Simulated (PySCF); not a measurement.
# C₈H₁₀: a tour of settings, part 2 of 2

PySCF 2.14.0. Atoms count from 0. The steps go on from the part before.

## 4. NMR shieldings: WP04/cc-pVDZ

What the job is given:

```
{"job": {"kind": "nmr", "xc": "WP04", "basis": "cc-pVDZ", "pop": false, "scf": {"aux": "def2-qzvpp-jkfit"}}, "charge": 0, "multiplicity": 1}
C      2.938888    -0.194994     0.771929
C      2.013646     0.104460     0.074675
C      0.871694     0.456467    -0.756152
C      0.054047     1.504342    -0.046350
C     -1.110443     1.253235     0.526826
C     -1.758987    -0.096148     0.538570
C     -0.761930    -1.193277     0.176367
C      0.024570    -0.785332    -1.064011
H      3.757454    -0.456623     1.373534
H      1.260056     0.877651    -1.693438
H      0.488180     2.494014    -0.011906
H     -1.660240     2.048525     1.012454
H     -2.189847    -0.285709     1.524957
H     -2.588868    -0.094514    -0.177308
H     -1.286977    -2.134596     0.001249
H     -0.064018    -1.339820     1.003872
H      0.672847    -1.600554    -1.391926
H     -0.668831    -0.550808    -1.874998
```

With the program's defaults for keys left out, this is: GIAO WP04/cc-pVDZ NMR shielding, non-relativistic, gas phase.

Standard output:

```text
final grid: 143384 points
cycle   1  E = -318.5905464633  dE =  9.963e-01  |g| = 6.412e-01  |ddm| = 9.514e+00
cycle   2  E = -318.5545453096  dE =  3.600e-02  |g| = 7.540e-01  |ddm| = 3.062e+00
cycle   3  E = -318.7094683340  dE = -1.549e-01  |g| = 1.138e-01  |ddm| = 1.529e+00
cycle   4  E = -318.7115277927  dE = -2.059e-03  |g| = 6.971e-02  |ddm| = 2.507e-01
cycle   5  E = -318.7126464057  dE = -1.119e-03  |g| = 2.324e-02  |ddm| = 1.101e-01
cycle   6  E = -318.7127741139  dE = -1.277e-04  |g| = 7.249e-03  |ddm| = 4.041e-02
cycle   7  E = -318.7127869778  dE = -1.286e-05  |g| = 2.633e-03  |ddm| = 1.408e-02
cycle   8  E = -318.7127887736  dE = -1.796e-06  |g| = 2.973e-04  |ddm| = 4.339e-03
cycle   9  E = -318.7127887966  dE = -2.304e-08  |g| = 8.411e-05  |ddm| = 6.918e-04
cycle  10  E = -318.7127887984  dE = -1.774e-09  |g| = 2.835e-05  |ddm| = 2.021e-04
cycle  11  E = -318.7127887986  dE = -1.805e-10  |g| = 1.023e-05  |ddm| = 6.169e-05
converged SCF energy = -318.7127887986

GIAO shielding tensors (ppm)
atom      isotropic    diamagn.    paramagn.     s11        s22        s33       span
  0 C      127.594     270.061    -142.467     62.532     70.815    249.436    186.905
  1 C      113.549     246.665    -133.116     20.461     25.939    294.247    273.786
  2 C      156.682     256.800    -100.118    145.337    157.795    166.913     21.576
  3 C       65.415     255.402    -189.987    -34.980     73.609    157.615    192.595
  4 C       63.550     254.428    -190.877    -36.779     64.754    162.676    199.454
  5 C      158.877     250.763     -91.886    151.252    160.247    165.132     13.880
  6 C      164.203     249.948     -85.746    161.403    163.498    167.707      6.304
  7 C      155.371     250.147     -94.776    150.235    152.514    163.362     13.127
  8 H       30.745      36.721      -5.976     25.778     26.089     40.369     14.591
  9 H       29.017      28.205       0.812     25.046     27.323     34.682      9.635
 10 H       26.407      30.588      -4.181     24.400     26.561     28.262      3.862
 11 H       26.332      29.994      -3.661     24.543     26.341     28.113      3.570
 12 H       30.027      29.429       0.598     26.187     28.134     35.760      9.573
 13 H       29.981      29.775       0.206     26.523     27.868     35.551      9.029
 14 H       30.462      29.721       0.741     26.107     28.811     36.468     10.361
 15 H       29.903      34.596      -4.693     25.993     29.601     34.116      8.123
 16 H       30.104      30.600      -0.497     26.291     28.822     35.198      8.906
 17 H       30.391      32.388      -1.996     26.805     28.619     35.751      8.946
```

It took 32 s on 1 thread of Arm Neoverse V2, shared host; peak memory 0.82 GiB.

Shifts follow as δ = σ(reference) − σ, with reference shieldings (ppm) from runs at the same level and on the same kind of geometry: 1H TMS 32.00, 13C TMS 189.4. The references are single molecules in the gas phase.

```tsv
atoms	environment	σ (ppm)	δ (ppm)
C4	alkene CH	63.6	125.8
C3	alkene CH	65.4	124.0
C1	alkyne carbon	113.5	75.8
C0	terminal alkyne carbon	127.6	61.8
C7	sp3 CH2 in a ring	155.4	34.0
C2	allylic sp3 CH	156.7	32.7
C5	allylic sp3 CH2	158.9	30.5
C6	sp3 CH2 in a ring	164.2	25.2
H11	hydrogen on an alkene CH	26.33	5.67
H10	hydrogen on an alkene CH	26.41	5.60
H9	hydrogen on an allylic sp3 CH	29.02	2.99
H15	hydrogen on an sp3 CH2 in a ring	29.90	2.10
H13	hydrogen on an allylic sp3 CH2	29.98	2.02
H12	hydrogen on an allylic sp3 CH2	30.03	1.98
H16	hydrogen on an sp3 CH2 in a ring	30.10	1.90
H17	hydrogen on an sp3 CH2 in a ring	30.39	1.61
H14	hydrogen on an sp3 CH2 in a ring	30.46	1.54
H8	hydrogen on a terminal alkyne carbon	30.75	1.26
```

Ring of atoms C2, C3, C4, C5, C6, C7: NICS(0) -0.3, NICS(1) -1.3, NICS(1)zz 2.7 ppm (means of both faces). The ring holds saturated atoms, so no π current runs round it: these values come from its σ bonds, any local π bonds and neighbouring rings, and say nothing of aromaticity.

The fields below are evaluated on a grid from the run's orbitals.

Frontier orbitals at WP04/cc-pVDZ, with the share of their density that lies nearest to each atom:

```tsv
orbital	energy (eV)	lies on
HOMO	-8.06	C3, C4 about 30 % each; C0 12 %; C1 9 %
LUMO	-1.53	C3, C4 about 29 % each; C0, C1 about 6 % each; H10, H11 about 6 % each
```

ELF in a plane through or near 6 of the atoms.

Ten even steps from ' ' (0.00) to '@' (1.00):
```
                                                        
                                                        
                                                        
                                ==--                    
                              **@@@@%%..                
                            ..%%@@@@@@::                
              ....        ..--##@@@@++                  
          ..--====--      --++..**++..                  
          ::++######++..  --**--####++**##--            
        ..==**%%%%--==**..  ..--##::**@@@@**            
        ..==**%%##==--##::    ..**::++%%%%==            
        ..--**##%%****----++++++**%%++::..              
          ..--++++==..  ++**%%**##++==                  
            ..::::    ..****##****@@@@++                
                      ==%%##::..@@@@@@@@::              
                      ++%%##..  ##@@@@%%..              
                      ..==::      ====..                
                                                        
                                                        
                                                        
```
The map spans 12.6 Å across and 10.1 Å up, centred on the molecule. Atoms in the plane (x, y in Å): C1 (-2.0, -0.1), C4 (1.1, -1.3), C5 (1.8, 0.0), C6 (0.8, 1.1), H11 (1.7, -2.2), H14 (1.3, 2.1).

log10 of the density (e/Å³) in the same plane.

Ten even steps from '0' (-4.0) to '9' (2.0):
```
0000000000000000000000000000
0000000000000000000000000000
0000000000000001110000000000
0000000000001122322100000000
0000000001122334543210000000
0000001112233345654310000000
0000122333334566765321000000
0001233444444567665432100000
0002345566555567766553210000
0002345677665556677654210000
0002345679765555677654210000
0002345666655666766543200000
0001233444446677965432100000
0000122333346666766431000000
0000001122345555665431000000
0000000011234444454321000000
0000000001123332333210000000
0000000000011111111000000000
0000000000000000000000000000
0000000000000000000000000000
```
The map spans 12.6 Å across and 10.1 Å up, centred on the molecule. Atoms in the plane (x, y in Å): C1 (-2.0, -0.1), C4 (1.1, -1.3), C5 (1.8, 0.0), C6 (0.8, 1.1), H11 (1.7, -2.2), H14 (1.3, 2.1).

On the surface of density 0.002 e/bohr³ the electrostatic potential runs from -0.97 V near C0 to 1.09 V near H8.

## 5. TDDFT and polarisability: PBE0/def2-SVPD

The job, as its differences from that of step 4:

```diff
@@ -1,2 +1,2 @@
-{"job": {"kind": "nmr", "xc": "WP04", "basis": "cc-pVDZ", "pop": false, "scf": {"aux": "def2-qzvpp-jkfit"}}, "charge": 0, "multiplicity": 1}
+{"job": {"kind": "uv", "xc": "PBE0", "basis": "def2-SVPD", "nstates": 1, "ntriplets": 2, "tda": true}, "charge": 0, "multiplicity": 1}
 C      2.938888    -0.194994     0.771929
```

Level: TDA PBE0/def2-SVPD, vertical, gas phase, core orbitals frozen in the response.

Standard output:

```text
coarse grid: 14888 points
cycle   1  E = -310.0931628280  dE =  1.073e+00  |g| = 4.283e-01  |ddm| = 1.115e+01
cycle   2  E = -310.0933853854  dE = -2.226e-04  |g| = 4.381e-01  |ddm| = 2.943e+00
cycle   3  E = -310.1447206023  dE = -5.134e-02  |g| = 5.650e-02  |ddm| = 1.249e+00
cycle   4  E = -310.1453624851  dE = -6.419e-04  |g| = 2.309e-02  |ddm| = 2.888e-01
cycle   5  E = -310.1454837495  dE = -1.213e-04  |g| = 9.685e-03  |ddm| = 7.388e-02
cycle   6  E = -310.1455064028  dE = -2.265e-05  |g| = 2.708e-03  |ddm| = 2.301e-02
cycle   7  E = -310.1455081010  dE = -1.698e-06  |g| = 7.710e-04  |ddm| = 6.880e-03
final grid: 143384 points
cycle   8  E = -310.1957689740  dE = -5.075e-05  |g| = 7.955e-03  |ddm| = 2.234e-01
cycle   9  E = -310.1957549304  dE =  1.404e-05  |g| = 1.091e-02  |ddm| = 5.215e-02
cycle  10  E = -310.1957847049  dE = -2.977e-05  |g| = 2.687e-03  |ddm| = 2.794e-02
cycle  11  E = -310.1957864582  dE = -1.753e-06  |g| = 4.835e-04  |ddm| = 4.994e-03
cycle  12  E = -310.1957865152  dE = -5.694e-08  |g| = 9.092e-05  |ddm| = 1.868e-03
cycle  13  E = -310.1957865171  dE = -1.965e-09  |g| = 3.944e-05  |ddm| = 4.093e-04
cycle  14  E = -310.1957865175  dE = -3.844e-10  |g| = 1.305e-05  |ddm| = 1.202e-04
converged SCF energy = -310.1957865175

Static polarisability (au): isotropic 87.792, principal 76.505 79.941 106.929

Singlet excitations
state   eV       nm        f      main configurations
  1   6.4247    193.0   0.01732   H-1->L 0.31, H->L 0.28, H-2->L 0.14

Triplet excitations (Tamm-Dancoff, eV): 4.3867 5.4076
```

It took 40 s on 1 thread of Arm Neoverse V2, shared host; peak memory 1 GiB.

The orbitals next to the gap, with their largest atomic shares:

```tsv
orbital	eV	atoms
HOMO−3	-8.95	C5 15 %, C6 13 %, C4 11 %
HOMO−2	-7.80	C0 30 %, C1 28 %, C3 10 %
HOMO−1	-7.71	C0 40 %, C1 36 %, C2 8 %
HOMO	-7.15	C3 30 %, C4 29 %, C1 10 %
LUMO	0.27	C4 26 %, C3 24 %, C0 8 %
LUMO+1	0.74	H9 11 %, C4 9 %, C3 9 %
LUMO+2	1.10	C0 20 %, C1 17 %, H9 8 %
```

With each of the 1 states as a Gaussian band of 0.4 eV half-width at 1/e, the curve within the window shown has maxima at 193 nm (ε 700) L/(mol cm). Beyond the last state computed it falls off for lack of states. The curve at chosen wavelengths:

(nm, ε (L/mol/cm)): (184, 400), (185, 454), (186, 507), (187, 557), (188, 601), (190, 668), (191, 689), (192, 699), (193, 701), (194, 692), (195, 675), (196, 649), (197, 617), (199, 538), (200, 494), (201, 448), (202, 402), (203, 358), (204, 315), (205, 274), (206, 237), (208, 172), (209, 144), (210, 120), (211, 99), (212, 82)

Further results of this job:

```tsv
property	computed
dipole moment (D)	0.86
polarisability (Å³)	13.01
HOMO–LUMO gap (eV)	7.42
−ε(HOMO) (eV)	7.15
```

## 6. Nuclear shieldings: X3LYP/pcSseg-0

The job, as its differences from that of step 5:

```diff
@@ -1,2 +1,2 @@
-{"job": {"kind": "uv", "xc": "PBE0", "basis": "def2-SVPD", "nstates": 1, "ntriplets": 2, "tda": true}, "charge": 0, "multiplicity": 1}
+{"job": {"kind": "nmr", "xc": "X3LYP", "basis": "pcSseg-0", "pop": false, "scf": {"level_shift": 0.3}}, "charge": 0, "multiplicity": 1}
 C      2.938888    -0.194994     0.771929
```

Method: GIAO X3LYP/pcSseg-0 NMR shielding, non-relativistic, gas phase.

Standard output:

```text
final grid: 143384 points
cycle   1  E = -309.9307777936  dE =  1.034e+00  |g| = 2.821e-01  |ddm| = 4.249e+00
cycle   2  E = -309.9561942281  dE = -2.542e-02  |g| = 1.263e-01  |ddm| = 6.038e-01
cycle   3  E = -309.9600066455  dE = -3.812e-03  |g| = 4.921e-02  |ddm| = 1.904e-01
cycle   4  E = -309.9605682175  dE = -5.616e-04  |g| = 1.814e-02  |ddm| = 7.885e-02
cycle   5  E = -309.9606522617  dE = -8.404e-05  |g| = 3.905e-03  |ddm| = 2.358e-02
cycle   6  E = -309.9606579999  dE = -5.738e-06  |g| = 1.144e-03  |ddm| = 9.823e-03
cycle   7  E = -309.9606586055  dE = -6.056e-07  |g| = 2.920e-04  |ddm| = 3.575e-03
cycle   8  E = -309.9606586738  dE = -6.828e-08  |g| = 1.287e-04  |ddm| = 1.388e-03
cycle   9  E = -309.9606586859  dE = -1.218e-08  |g| = 5.539e-05  |ddm| = 5.408e-04
cycle  10  E = -309.9606586884  dE = -2.423e-09  |g| = 2.321e-05  |ddm| = 2.195e-04
cycle  11  E = -309.9606586888  dE = -4.823e-10  |g| = 1.045e-05  |ddm| = 9.283e-05
level shift removed, Fock matrix diagonalised once more
converged SCF energy = -309.9606586888

GIAO shielding tensors (ppm)
atom      isotropic    diamagn.    paramagn.     s11        s22        s33       span
  0 C      113.044     269.508    -156.464     41.334     50.991    246.807    205.473
  1 C      100.197     278.276    -178.079     -2.160      4.018    298.733    300.893
  2 C      162.881     241.016     -78.136    149.655    162.061    176.925     27.271
  3 C       54.152     252.018    -197.866    -63.046     63.851    161.650    224.696
  4 C       52.627     253.950    -201.322    -64.075     52.682    169.275    233.350
  5 C      161.602     243.103     -81.501    149.832    165.563    169.412     19.580
  6 C      168.775     242.366     -73.591    165.189    169.474    171.662      6.473
  7 C      158.095     240.181     -82.086    151.638    154.183    168.465     16.827
  8 H       31.636      31.148       0.488     26.981     27.172     40.755     13.773
  9 H       30.420      29.313       1.106     25.866     28.508     36.886     11.020
 10 H       27.616      28.967      -1.351     25.784     28.198     28.866      3.083
 11 H       27.667      28.879      -1.212     25.771     28.401     28.830      3.059
 12 H       31.304      30.201       1.103     26.813     29.257     37.842     11.029
 13 H       31.279      29.866       1.412     27.080     29.109     37.647     10.567
 14 H       31.708      31.542       0.166     26.547     29.697     38.880     12.333
 15 H       31.201      29.867       1.334     26.895     30.574     36.133      9.238
 16 H       31.344      30.943       0.400     26.905     29.684     37.441     10.536
 17 H       31.717      30.747       0.970     27.534     29.678     37.939     10.405
```

It took 12 s on 1 thread of Arm Neoverse V2, shared host; peak memory 0.6 GiB.

This run: δ C4 138.2, C3 136.7, C1 90.7, C0 77.8, H10 5.72, H11 5.67 ppm.

## 7. Comparing the runs: NMR shifts

Shifts (ppm) of some atoms, chosen among heavy atoms and hydrogens apart, with basis size and wall time:

```tsv
run	C4	C3	C1	C0	C2	H10	H8	functions	time
WP04/cc-pVDZ	125.8	124.0	75.8	61.8	32.7	5.60	1.26	162	32 s
X3LYP/pcSseg-0	138.2	136.7	90.7	77.8	28.0	5.72	1.70	92	12 s
```

## 8. What came out

What follows sums up all 2 parts.

| quantity | value |
| --- | --- |
| largest coupling of the table (LDA/pcSseg-1) | 1J(C,H) C0–H8, 198.1 Hz |
| 13C shifts against TMS (WP04/cc-pVDZ) | 125.8, 124.0, 75.8, 61.8, 34.0, 32.7, 30.5, 25.2 ppm |
| 1H shifts against TMS (WP04/cc-pVDZ) | 5.67, 5.60, 2.99, 2.10, 2.02, 1.98, 1.90, 1.61, 1.54, 1.26 ppm |
| potential on the surface of density 0.002 e/bohr³, 1st and 99th percentile | -0.97 V and 1.09 V |
| lowest singlet (PBE0/def2-SVPD) | 6.42 eV (193 nm), f = 0.017 |
| lowest triplet | 4.39 eV |
| range of the shift of C0 | 61.8 to 77.8 ppm |
| property runs in this session | 5, of which 0 failed and 1 gave unsound results |

In words: Single values in the summary come from the first sound run of each kind (LDA/pcSseg-1; PBE0/def2-SVPD; WP04/cc-pVDZ), which need not be the best level. Of the pairs tabulated at LDA/pcSseg-1, C0–H8 couples most strongly (198.1 Hz; Fermi contact 198.0 Hz). Couplings across rotatable bonds belong to this one conformer; where others are populated, the observed values are averages. At WP04/cc-pVDZ: The largest span, 274 ppm, is at C1, where the paramagnetic term is -133 ppm. By nearest atom (WP04/cc-pVDZ), the HOMO sits on C3, C4 about 30 % each; C0 12 % and the LUMO on C3, C4 about 29 % each; C0, C1 about 6 % each. The lowest singlet, at 6.42 eV, is HOMO−1→LUMO 0.31, HOMO→LUMO 0.28 and is weak. The lowest triplet lies 2.04 eV below the lowest singlet. Across the 2 runs the shift of C0 moves most, between 61.8 (WP04/cc-pVDZ) and 77.8 ppm (X3LYP/pcSseg-0). Couplings from bases without tight functions are rough.
